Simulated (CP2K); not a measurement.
# IPEA1-xTB run of C3H8SSi (SMILES CC1[SiH2]CS1), part 2 of 2

CP2K 2026.2. The steps go on from the part before.

### Step 3. The distorted shape at the same level

Input file calc.inp:

```
&GLOBAL
  PROJECT_NAME calc
  RUN_TYPE ENERGY_FORCE
  PRINT_LEVEL MEDIUM
&END GLOBAL

&FORCE_EVAL
  METHOD QUICKSTEP
  &DFT
    &QS
      METHOD XTB
      EPS_DEFAULT 1.0E-10
      &XTB
        GFN_TYPE TBLITE
        &TBLITE
          METHOD IPEA1
        &END TBLITE
        CHECK_ATOMIC_CHARGES F
      &END XTB
    &END QS
    &POISSON
      PERIODIC NONE
      POISSON_SOLVER ANALYTIC
    &END POISSON
    &SCF
      SCF_GUESS ATOMIC
      EPS_SCF 1.0E-07
      MAX_SCF 150
      ADDED_MOS 4
      &DIAGONALIZATION
        ALGORITHM STANDARD
      &END DIAGONALIZATION
      &MIXING
        METHOD DIRECT_P_MIXING
        ALPHA 0.4
      &END MIXING
      &SMEAR ON
        METHOD FERMI_DIRAC
        ELECTRONIC_TEMPERATURE [K] 300
      &END SMEAR
    &END SCF
    &PRINT
      &MOMENTS
        PERIODIC F
        REFERENCE COM
        MAX_MOMENT 1
      &END MOMENTS
      &MO ON
        ENERGIES T
        OCCUPATION_NUMBERS T
        NDIGITS 6
        &EACH
          QS_SCF 0
        &END EACH
        ADD_LAST NUMERIC
      &END MO
      &HIRSHFELD OFF
      &END HIRSHFELD
    &END PRINT
  &END DFT
  &SUBSYS
    &CELL
      ABC 16.9 15.8 16.1
      PERIODIC NONE
    &END CELL
    &COORD
      C      6.765048     7.621386     8.497002
      C      8.145646     8.102046     8.952545
      Si     9.552586     7.442252     8.091140
      C      9.395880     8.835392     6.811455
      S      8.587410     9.823812     8.132257
      H      5.976706     8.250594     8.891986
      H      6.574140     6.673526     8.852739
      H      6.690612     7.722418     7.460436
      H      8.175143     8.189896    10.113473
      H     10.923294     7.447068     8.771018
      H      9.472246     5.976188     7.604058
      H      8.674310     8.489230     5.986527
      H     10.178950     9.186940     6.317649
    &END COORD
  &END SUBSYS
  &PRINT
    &FORCES ON
    &END FORCES
  &END PRINT
&END FORCE_EVAL
```

On the command line:

```
$ OMP_NUM_THREADS=1 cp2k.psmp -i calc.inp -o calc.out
```

The program printed:

```text
CP2K| version string:                                       CP2K version 2026.2
 CP2K| Input file name                                                  calc.inp

 GLOBAL| Basis set file name                                           BASIS_SET
 GLOBAL| Potential file name                                           POTENTIAL
 GLOBAL| Coordinate file name                                      __STD_INPUT__
 GLOBAL| Method name                                                        CP2K
 GLOBAL| Project name                                                       calc
 GLOBAL| Run type                                                   ENERGY_FORCE
 GLOBAL| FFT library                                                       FFTW3
 GLOBAL| Diagonalization library                                       ScaLAPACK
 GLOBAL| Global print level                                               MEDIUM
 GLOBAL| Total number of message passing processes                             1
 GLOBAL| Number of threads for this process                                    1
 GLOBAL| CPU model name                                 Intel(R) Xeon(R) 6975P-C

 CELL| Volume [angstrom^3]:                                          4299.022000
 CELL| Vector a [angstrom]:      16.900     0.000     0.000   |a| =    16.900000
 CELL| Vector b [angstrom]:       0.000    15.800     0.000   |b| =    15.800000
 CELL| Vector c [angstrom]:       0.000     0.000    16.100   |c| =    16.100000
 CELL| Angle (b,c), alpha [degree]:                                    90.000000
 CELL| Angle (a,c), beta  [degree]:                                    90.000000
 CELL| Angle (a,b), gamma [degree]:                                    90.000000
 CELL| Numerically orthorhombic:                                             YES
 CELL| Periodicity                                                          NONE

 GENERATE|  Preliminary Number of Bonds generated:                             0
 GENERATE|  Achieved consistency in connectivity generation.

                  #####   #####        #     #   #     #       #
                 #     # #     #      #    ##### #     #   # #####  ####
                 #     # #           #       #   ###   #       #   #    #
                 #     #  #####     #        #   #  #  #   #   #   ######
                 #   # #       #   #         #   #   # #   #   #   #
                 #    #  #     #  #          #   #  #  # # #   #    #   #
                  #### #  #####  #           #   ###   ##  #   #     ###

                                   IPEA1-xTB
                                 Version 0.0

 xTB| Parameter file                                             xTB1_parameters
 xTB| Basis expansion STO-NG                                                   6
 xTB| Basis expansion STO-NG for Hydrogen                                      4
 xTB| Repulsive pair potential accuracy                               0.1000E-09
 xTB| Repulsive enhancement factor                                      0.000000
 xTB| Halogen interaction potential                                            T
 xTB| Halogen interaction potential cutoff radius                         20.000
 xTB| Nonbonded interactions                                                   F
 xTB| vdW potential type:                                              DFTD3(BJ)
 xTB| D3 Dispersion: Parameter                                         dftd3.dat
 xTB| Huckel constants ks kp kd                        1.850     2.250     2.000
 xTB| Huckel constants ksp k2sh                                  2.080     2.850
 xTB| Mataga-Nishimoto exponent                                            2.000
 xTB| Repulsion potential exponent                                         1.500
 xTB| Coordination number scaling kcn(s) kcn(p) kc     0.006    -0.003    -0.005
 xTB| Electronegativity scaling                                           -0.007
 xTB| Halogen potential scaling kxr kx2                          1.300     0.440
 xTB| SCC mixer:                                                       AUTO
 xTB| tblite accuracy:                                                 1.000E+00
 xTB| tblite SCC mixer damping:                                            0.400
 xTB| tblite SCC mixer iterations:                                           250
 xTB| tblite SCC mixer memory:                                               250
 xTB| tblite SCC mixer solver:                                         GVD
 xTB| tblite SCC mixer omega0:                                         1.000E-02
 xTB| tblite SCC mixer min weight:                                     1.000E+00
 xTB| tblite SCC mixer max weight:                                     1.000E+05
 xTB| tblite SCC mixer weight factor:                                  1.000E-02

 ATOMIC KIND INFORMATION

  1. Atomic kind: C                                     Number of atoms:       3

     Orbital Basis Set                                                 C _STO-9G

       Number of orbital shell sets:                                           3
       Number of orbital shells:                                               3
       Number of primitive Cartesian functions:                               21
       Number of Cartesian basis functions:                                    5
       Number of spherical basis functions:                                    5
       Norm type:                                                              3

     AE Potential information for                                         Carbon
       Gaussian exponent of the core charge distribution:               3.373250
       Electronic configuration (s p d ...):                       2   2   0   0

[... 98 lines left out ...]
 PW_GRID|   Bounds   3             -7       7                Points:          15
 PW_GRID| Volume element (a.u.^3)   8.596         Volume (a.u.^3)     29011.2388
 PW_GRID| Grid span                                                    FULLSPACE

 POISSON| Solver                                                        ANALYTIC
 POISSON| Periodicity                                                       NONE

 Extrapolation method: initial_guess

 Number of electrons:                                                         30
 Number of occupied orbitals:                                                 15
 Number of molecular orbitals:                                                49

 Number of orbital functions:                                                 49
 Number of independent orbital functions:                                     49

 SCF WAVEFUNCTION OPTIMIZATION

  Step     Update method      Time    Convergence         Total energy    Change
  ------------------------------------------------------------------------------
     1 TBLite/Diag 0.40E+00    0.0     0.26648673       -17.1809897138 -1.72E+01
     2 TBLite/Diag 0.40E+00    0.0     0.30305127       -17.2788462528 -9.79E-02
     3 TBLite/Diag 0.40E+00    0.0     0.15044384       -17.3497568395 -7.09E-02
     4 TBLite/Diag 0.40E+00    0.0     0.01994846       -17.3526696250 -2.91E-03
     5 TBLite/Diag 0.40E+00    0.0     0.00835158       -17.3528279214 -1.58E-04
     6 TBLite/Diag 0.40E+00    0.0     0.00454891       -17.3528493951 -2.15E-05
     7 TBLite/Diag 0.40E+00    0.0     0.00273051       -17.3528538655 -4.47E-06
     8 TBLite/Diag 0.40E+00    0.0     0.00050856       -17.3528571221 -3.26E-06
     9 TBLite/Diag 0.40E+00    0.0     0.00059368       -17.3528584918 -1.37E-06
    10 TBLite/Diag 0.40E+00    0.0     0.00022958       -17.3528584709  2.10E-08
    11 TBLite/Diag 0.40E+00    0.0     0.00012055       -17.3528585197 -4.88E-08
    12 TBLite/Diag 0.40E+00    0.0     0.00000599       -17.3528585198 -1.50E-10
    13 TBLite/Diag 0.40E+00    0.0     0.00000105       -17.3528585198 -4.57E-12
    14 TBLite/Diag 0.40E+00    0.0     0.00000009       -17.3528585198 -1.78E-14

  *** SCF run converged in    14 steps ***

  Core Hamiltonian energy:                                    -17.61905830148421
  Repulsive potential energy:                                   0.26699722713369
  Electrostatic energy:                                         0.00469346513075
  Self-consistent dispersion energy:                            0.00000000000000
  Non-self consistent dispersion energy:                       -0.00549091059854
  Correction for halogen bonding:                               0.00000000000000
  Electronic entropic energy:                                  -0.00000000000000
  Fermi energy:                                                -0.27308615236612

  Total energy:                                               -17.35285851981832
  Total energy (extrapolated to T->0):                        -17.35285851981832

 MULLIKEN POPULATION ANALYSIS

  # Atom   Element   Kind        Atomic population                    Net charge
       1     C          1                 4.061323                     -0.061323
       2     C          1                 4.024407                     -0.024407
       4     C          1                 4.063061                     -0.063061
[... 9 lines of this table left out ...]
      13     H          4                 0.946690                      0.053310
 # Total charge                          30.000000                      0.000000

 TB_DIPOLE| Dipole type                                             non-periodic
 TB_DIPOLE| Ref. Point [Bohr]      16.36515066      15.97791097      15.29787393
 TB_DIPOLE| Moment [a.u.]          -0.24478942      -0.21150098      -0.03783386
 TB_DIPOLE| Moment [Debye]         -0.62219259      -0.53758183      -0.09616408
 TB_DIPOLE| Derivative [a.u.]       0.00000000       0.00000000       0.00000000

 MO| EIGENVALUES AND OCCUPATION NUMBERS
 MO|
 MO|  Index      Eigenvalue [a.u.]        Eigenvalue [eV]             Occupation
 MO|      1              -0.922326             -25.097755               2.000000
 MO|      2              -0.811024             -22.069094               2.000000
 MO|      3              -0.748017             -20.354585               2.000000
[... 45 lines of this table left out ...]
 MO|     49              47.496320            1292.440592               0.000000
 MO| Sum:                                                              30.000000
 MO| E(Fermi):           -0.273086 a.u.         -7.431052 eV
 MO| Band gap:            0.158066 a.u.          4.301206 eV

 ENERGY| Total FORCE_EVAL ( QS ) energy [hartree]            -17.352858519818319

 FORCES| Atomic forces [hartree/bohr]
 FORCES|   Atom     x               y               z               |f|
 FORCES|      1  1.35730184E-02  6.50937153E-02  2.63835311E-02   7.15367690E-02
 FORCES|      2 -3.82746118E-02  2.64045569E-02  7.27818850E-02   8.63675247E-02
 FORCES|      3  8.17414082E-02 -5.05722020E-02 -2.37577290E-02   9.90133078E-02
[... 10 lines of this table left out ...]
 FORCES| Sum     1.38777878E-16 -3.81639165E-16  1.87350135E-16
 FORCES| Total atomic force                                       4.47222344E-16

 MEMORY| Estimated peak process memory [MiB]                                 194

 -------------------------------------------------------------------------------
 ----                             MULTIGRID INFO                            ----
 -------------------------------------------------------------------------------
 total grid count     :          4160              cutoff [a.u.]            1.00

 -------------------------------------------------------------------------------
 -                                                                             -
 -                                T I M I N G                                  -
 -                                                                             -
 -------------------------------------------------------------------------------
 SUBROUTINE                       CALLS  ASD         SELF TIME        TOTAL TIME
                                MAXIMUM       AVERAGE  MAXIMUM  AVERAGE  MAXIMUM
 CP2K                                 1  1.0    0.004    0.004    0.061    0.061
 qs_forces                            1  2.0    0.000    0.000    0.049    0.049
 qs_energies                          1  3.0    0.000    0.000    0.039    0.039
 scf_env_do_scf                       1  4.0    0.000    0.000    0.033    0.033
 scf_env_do_scf_inner_loop           14  5.0    0.001    0.001    0.033    0.033
 qs_scf_new_mos                      14  6.0    0.000    0.000    0.028    0.028
 cp_dbcsr_plus_fm_fm_t               16  7.9    0.000    0.000    0.014    0.014
 calculate_dm_sparse                 15  7.0    0.000    0.000    0.013    0.013
 dbcsr_multiply_generic              16  8.9    0.000    0.000    0.010    0.010
 eigensolver                         15  7.0    0.000    0.000    0.008    0.008
 build_tblite_matrices                2  4.0    0.004    0.004    0.007    0.007
 copy_dbcsr_to_fm                    29  7.4    0.000    0.000    0.007    0.007
 dbcsr_complete_redistribute         61  9.2    0.004    0.004    0.007    0.007
 qs_init_subsys                       1  2.0    0.002    0.002    0.007    0.007
 rebuild_ks_matrix                   15  6.8    0.000    0.000    0.006    0.006
 -------------------------------------------------------------------------------

 -------------------------------------------------------------------------------
```

Run time: 1.1 s. Hardware: 1 thread of Intel Xeon 6975P-C (Granite Rapids), shared host; peak memory 0.19 GiB.

### Step 4. Summary of results

The summary covers parts 1 to 2.

Level: IPEA1-xTB.

```
                                                  quantity         value
                                 first shape: total energy  -17.37175 Eh
    first shape: dipole moment (from atomic charges alone)        0.85 D
                                  first shape: HOMO energy     -10.79 eV
                                  first shape: LUMO energy      -6.36 eV
                                first shape: HOMO–LUMO gap       4.43 eV
                     first shape: largest force on an atom    4.999 eV/Å
                             distorted shape: total energy  -17.35286 Eh
distorted shape: dipole moment (from atomic charges alone)        0.83 D
                              distorted shape: HOMO energy     -10.84 eV
                              distorted shape: LUMO energy      -6.54 eV
                            distorted shape: HOMO–LUMO gap       4.30 eV
                 distorted shape: largest force on an atom    6.440 eV/Å
                    energy change with the atoms displaced      0.514 eV
```

In words: With the atoms displaced the energy rises by 0.51 eV (11.9 kcal/mol). The first shape isn't relaxed at this level, so the change isn't measured from a minimum. The largest force (first shape) is 5.00 eV/Å: the shape isn't a stationary point for this species at this level. The dipole (first shape) comes from point charges on the atoms alone, without atomic dipoles, so it is partial. The dipole (distorted shape) comes from point charges on the atoms alone, without atomic dipoles, so it is partial.
